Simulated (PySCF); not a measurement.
# triplet ClH3NOSc: levels of theory compared

Aim: a comparison of 4 runs (UBLYP/def2-SVP, UPBE/def2-SVP, USVWN5/def2-SVP, UCCSD(T)/def2-SVP) of triplet ClH3NOSc. Input form: a Python script.

The calculation is run with PySCF 2.14.0.

## (1) The system as given

ClH3NOSc has 7 atoms, charge 0, and is taken as a triplet. SMILES of the parent species: `[NH2][Sc]([OH])[Cl]`. The shape is that of a PBE0-D4/def2-TZVP optimisation. That shape belongs to the parent species and isn't relaxed for this state.

Bond lengths: N1–Sc2 1.963 Å, Sc2–O3 1.851 Å, Sc2–Cl4 2.329 Å, N1–H5 1.013 Å, N1–H6 1.012 Å, O3–H7 0.953 Å. Angles: N1–Sc2–O3 114.7°, N1–Sc2–Cl4 118.3°, O3–Sc2–Cl4 127.0°, Sc2–N1–H5 125.3°, Sc2–N1–H6 126.8°, Sc2–O3–H7 168.5°, H5–N1–H6 107.9°.

## (2) The energy at UBLYP/def2-SVP (run 1)

File input.py:

```python
from pyscf import gto, dft

molecule = gto.M(
    atom='''
N     -1.352666     2.360646    -0.117541
Sc    -0.054802    -1.099632    -0.432180
O      2.853109    -1.743839     1.403689
Cl    -2.248585    -3.922693    -2.999184
H     -2.917359     3.037357    -0.987760
H     -0.599988     3.776051     0.924076
H      4.320292    -2.407700     2.209090
''',
    charge=0,
    spin=2,
    verbose=3,
    unit='bohr',
    basis='def2-svp',
    max_memory=1860,
)

ks = dft.UKS(molecule, xc='blyp')
ks.grids.level = 5
ks.conv_tol = 1e-10
ks.kernel()
if not ks.converged:
    ks = ks.newton().run(ks.mo_coeff, ks.mo_occ)

e_final = ks.e_tot
print('E = %.10f Eh' % e_final)
```

Launch:

```bash
OMP_NUM_THREADS=1 python input.py
```

Standard output:

```text
WARN: HOMO -0.366082741473122 >= LUMO -0.389633539945222

WARN: HOMO -0.156112113548251 >= LUMO -0.160402880868155

WARN: HOMO -0.230877058136092 >= LUMO -0.246443322932453

WARN: HOMO -0.110535947144716 >= LUMO -0.147947314219749

WARN: HOMO -0.100480177030633 >= LUMO -0.215769712007745

WARN: HOMO -0.0809678633184561 >= LUMO -0.155696378373449

WARN: HOMO -0.0822187237699081 >= LUMO -0.226297810787298

WARN: HOMO -0.0902279780788509 >= LUMO -0.234790267056316

WARN: HOMO -0.091408549583567 >= LUMO -0.235489749054226

WARN: HOMO -0.0802376015000128 >= LUMO -0.2356882038271

WARN: HOMO -0.0831435765784154 >= LUMO -0.235933654968547

WARN: HOMO -0.0846917048994213 >= LUMO -0.239246102919247

WARN: HOMO -0.0840051734902647 >= LUMO -0.239179355198562

WARN: HOMO -0.0833402706265645 >= LUMO -0.239526285363355

WARN: HOMO -0.0864293310955357 >= LUMO -0.241348801694475

WARN: HOMO -0.0844997144674369 >= LUMO -0.241552977516336

WARN: HOMO -0.0844525207115012 >= LUMO -0.241074866725815

WARN: HOMO -0.0845808237635191 >= LUMO -0.241265347740532

WARN: HOMO -0.0846792887502761 >= LUMO -0.241139189526886

WARN: HOMO -0.0845088431234484 >= LUMO -0.240924191737752

WARN: HOMO -0.08456738771079 >= LUMO -0.241086328783378

WARN: HOMO -0.0848770822313689 >= LUMO -0.241491335407952

WARN: HOMO -0.0764031191489831 >= LUMO -0.228005668731923

WARN: HOMO -0.0757126298394071 >= LUMO -0.228774763840189

WARN: HOMO -0.0880576470203907 >= LUMO -0.237649778011477

WARN: HOMO -0.0832059394646683 >= LUMO -0.239873323271336

WARN: HOMO -0.0823024839322328 >= LUMO -0.240387480375389

WARN: HOMO -0.0811094370230308 >= LUMO -0.24085983725627

WARN: HOMO -0.0846512653437141 >= LUMO -0.23982957017729

WARN: HOMO -0.0846561047396017 >= LUMO -0.239860573396215

WARN: HOMO -0.0846268911711574 >= LUMO -0.240206940421183

WARN: HOMO -0.0847442063229966 >= LUMO -0.239110364254361

WARN: HOMO -0.086024910340738 >= LUMO -0.240273292373915

WARN: HOMO -0.0868286885865395 >= LUMO -0.239337906869693

WARN: HOMO -0.0850776033347733 >= LUMO -0.240319056812853

WARN: HOMO -0.0832410623821191 >= LUMO -0.23962022880724

WARN: HOMO -0.0857481729330303 >= LUMO -0.241630002282737

WARN: HOMO -0.0855462155452607 >= LUMO -0.241644529625854

WARN: HOMO -0.0863029159964923 >= LUMO -0.24165364641506

WARN: HOMO -0.0832778269447392 >= LUMO -0.241101369541376

WARN: HOMO -0.084248559410478 >= LUMO -0.24149857653899

WARN: HOMO -0.0842494866392522 >= LUMO -0.24121757954066

WARN: HOMO -0.0843167934189792 >= LUMO -0.241266206238377

WARN: HOMO -0.0844671585563042 >= LUMO -0.241403949209879

WARN: HOMO -0.0841388648874166 >= LUMO -0.241219824164577

WARN: HOMO -0.0844648492813587 >= LUMO -0.241496069656946

WARN: HOMO -0.0845793744676766 >= LUMO -0.241507360856641

WARN: HOMO -0.0845666292090104 >= LUMO -0.241414700986975

WARN: HOMO -0.0846924147804589 >= LUMO -0.241431849980991

SCF not converged.
SCF energy = -1352.37222195742 after 50 cycles  <S^2> = 2.0026468  2S+1 = 3.001764

WARN: HOMO -0.0852111911172336 >= LUMO -0.236508065521156

WARN: HOMO -0.08460015491378547 > LUMO -0.24141391150541353 was found in the canonicalized orbitals.

converged SCF energy = -1352.37244117654  <S^2> = 2.0027619  2S+1 = 3.0018407
E = -1352.3724411765 Eh
```

Run time: 4.2 min. Hardware: 1 thread of Arm Neoverse V1, shared host; peak memory 0.71 GiB.

## (3) The energy at UPBE/def2-SVP (run 2)

File geometry.xyz:

```xyz
7
ClH3NOSc
N     -0.715800     1.249200    -0.062200
Sc    -0.029000    -0.581900    -0.228700
O      1.509800    -0.922800     0.742800
Cl    -1.189900    -2.075800    -1.587100
H     -1.543800     1.607300    -0.522700
H     -0.317500     1.998200     0.489000
H      2.286200    -1.274100     1.169000
```

File run.py:

```python
from pyscf import gto, dft

mol = gto.M(
    atom='geometry.xyz',
    max_memory=1860,
    spin=2,
    basis='def2-svp',
    charge=0,
    verbose=4,
)

mf = dft.UKS(mol, xc='pbe')
mf.conv_tol = 1e-10
mf.grids.level = 5
mf.kernel()
if not mf.converged:
    mf = mf.newton().run(mf.mo_coeff, mf.mo_occ)

energy = mf.e_tot
print('E(%s) = %.9f' % ('PBE', energy))
```

Launch:

```bash
OMP_NUM_THREADS=1 python run.py
```

Standard output:

```text
PySCF version 2.14.0

[... 59 lines left out ...]
WARN: HOMO -0.370206408716114 >= LUMO -0.397054934603924
[... 25 lines left out ...]
WARN: HOMO -0.127506589266853 >= LUMO -0.140741922134379
[... 17 lines left out ...]
WARN: HOMO -0.0929797490692437 >= LUMO -0.242078460697241
[... 12 lines left out ...]
WARN: HOMO -0.0910030937737916 >= LUMO -0.246878910042128
[... 13 lines left out ...]
WARN: HOMO -0.090526671550812 >= LUMO -0.247600888672523
[... 11 lines left out ...]
WARN: beta  nocc = 27  HOMO -0.248307057810558 >= LUMO -0.247462032578081
[... 8 lines left out ...]
WARN: HOMO -0.0902688301598835 >= LUMO -0.247475120529949
[... 11 lines left out ...]
WARN: beta  nocc = 27  HOMO -0.247075610179533 >= LUMO -0.246238039528971
[... 8 lines left out ...]
WARN: HOMO -0.0915074233310431 >= LUMO -0.245660884121427
[... 8 lines left out ...]
SCF not converged.
SCF energy = -1351.81700419956 after 50 cycles  <S^2> = 2.0038523  2S+1 = 3.0025671
[... 54 lines left out ...]
WARN: HOMO -0.0879148618852994 >= LUMO -0.164934864724976

Initial guess E= -1351.81700419956  |g|= 0.14666
macro= 0  E= -1351.83401046104  delta_E= -0.0170063  |g|= 0.0275078  3 KF 10 JK
macro= 1  E= -1351.8340490235  delta_E= -3.85625e-05  |g|= 0.00163507  3 KF 13 JK
macro= 2  E= -1351.83407626003  delta_E= -2.72365e-05  |g|= 0.00232136  2 KF 8 JK
macro= 3  E= -1351.83408345031  delta_E= -7.19029e-06  |g|= 0.000453824  3 KF 11 JK
macro= 4  E= -1351.83408399446  delta_E= -5.4414e-07  |g|= 0.000102844  2 KF 11 JK
macro= 5  E= -1351.83408399491  delta_E= -4.55429e-10  |g|= 1.12779e-05  1 KF 7 JK
macro= 6  E= -1351.83408399491  delta_E= -1.59162e-12  |g|= 1.55962e-06  1 KF 2 JK
Canonicalize SCF orbitals
macro X = 7  E=-1351.83408399491  |g|= 1.55962e-06  total 16 KF 70 JK

WARN: HOMO -0.0906692065909559 > LUMO -0.24790844770771597 was found in the canonicalized orbitals.

converged SCF energy = -1351.83408399491  <S^2> = 2.0024899  2S+1 = 3.0016594
E(PBE) = -1351.834083995
```

Wall time 5 min (1 thread of Arm Neoverse V1, shared host); peak memory 0.71 GiB.

Run 3 isn't shown in full; the table further down has it.

## (4) A single-point energy at UCCSD(T)/def2-SVP (run 4)

File calc.py:

```python
from pyscf import gto, scf, cc

system = gto.Mole()
system.atom = '''
N     -1.352666     2.360646    -0.117541
Sc    -0.054802    -1.099632    -0.432180
O      2.853109    -1.743839     1.403689
Cl    -2.248585    -3.922693    -2.999184
H     -2.917359     3.037357    -0.987760
H     -0.599988     3.776051     0.924076
H      4.320292    -2.407700     2.209090
'''
system.max_memory = 1860
system.charge = 0
system.unit = 'bohr'
system.verbose = 3
system.spin = 2
system.basis = 'def2-svp'
system.build()

mf = scf.UHF(system)
mf.conv_tol = 1e-10
mf.kernel()
if not mf.converged:
    mf = mf.newton().run(mf.mo_coeff, mf.mo_occ)

mycc = cc.CCSD(mf, frozen=12)
mycc.kernel()
e_t = mycc.ccsd_t()
e_tot = mycc.e_tot + e_t
print('Final energy', e_tot)
```

Launch:

```bash
OMP_NUM_THREADS=1 python calc.py
```

Standard output:

```text
WARN: HOMO -0.149110232794659 >= LUMO -0.361649412971985

converged SCF energy = -1350.06425117139  <S^2> = 2.0099242  2S+1 = 3.0066089
E(UCCSD) = -1350.775344849027  E_corr = -0.7110936776331329
UCCSD(T) correction = -0.0163885690456769
Final energy -1350.7917334180722
```

Run time: 6.6 min. Hardware: 1 thread of Arm Neoverse V1, shared host; peak memory 1.8 GiB.

## (5) Overview of the runs

```
run              level  integration grid  frozen core orbitals   energy (Eh)  dipole moment (D) of the reference  HOMO energy (eV)   ⟨S²⟩  wall time
  1     UBLYP/def2-SVP                 5                     –  -1352.372441                                4.27             -2.30  2.003    4.2 min
  2      UPBE/def2-SVP                 5                     –  -1351.834084                                4.50             -2.47  2.002      5 min
  3    USVWN5/def2-SVP                 5                     –  -1347.975762                                4.16             -2.49  2.002    2.9 min
  4  UCCSD(T)/def2-SVP                 –                    12  -1350.791733                                8.45             -5.99  2.010    6.6 min
```

## (6) Outcome

| quantity | value |
| --- | --- |
| run 4: total energy | -1350.79173 Eh |
| run 4: dipole moment (Hartree–Fock density) | 8.45 D |
| run 4: HOMO energy (Hartree–Fock orbitals) (highest over α and β) | -5.99 eV |
| run 4: LUMO energy (Hartree–Fock orbitals) (lowest over α and β) | -0.27 eV |
| run 4: correlation energy (12 core orbitals frozen) | -727.5 mEh |
| run 4: (T) correction | -16.39 mEh |
| run 4: ⟨S²⟩ | 2.010 |
| run 4: T1 diagnostic | 0.024 |

**Reading.** Among the runs that give it from their own density at one geometry, the dipole moment runs from 4.16 D (USVWN5/def2-SVP) to 4.50 D (UPBE/def2-SVP). Totals of different functionals can't be ranked against each other. All runs together took 19 min, the longest 6.6 min.
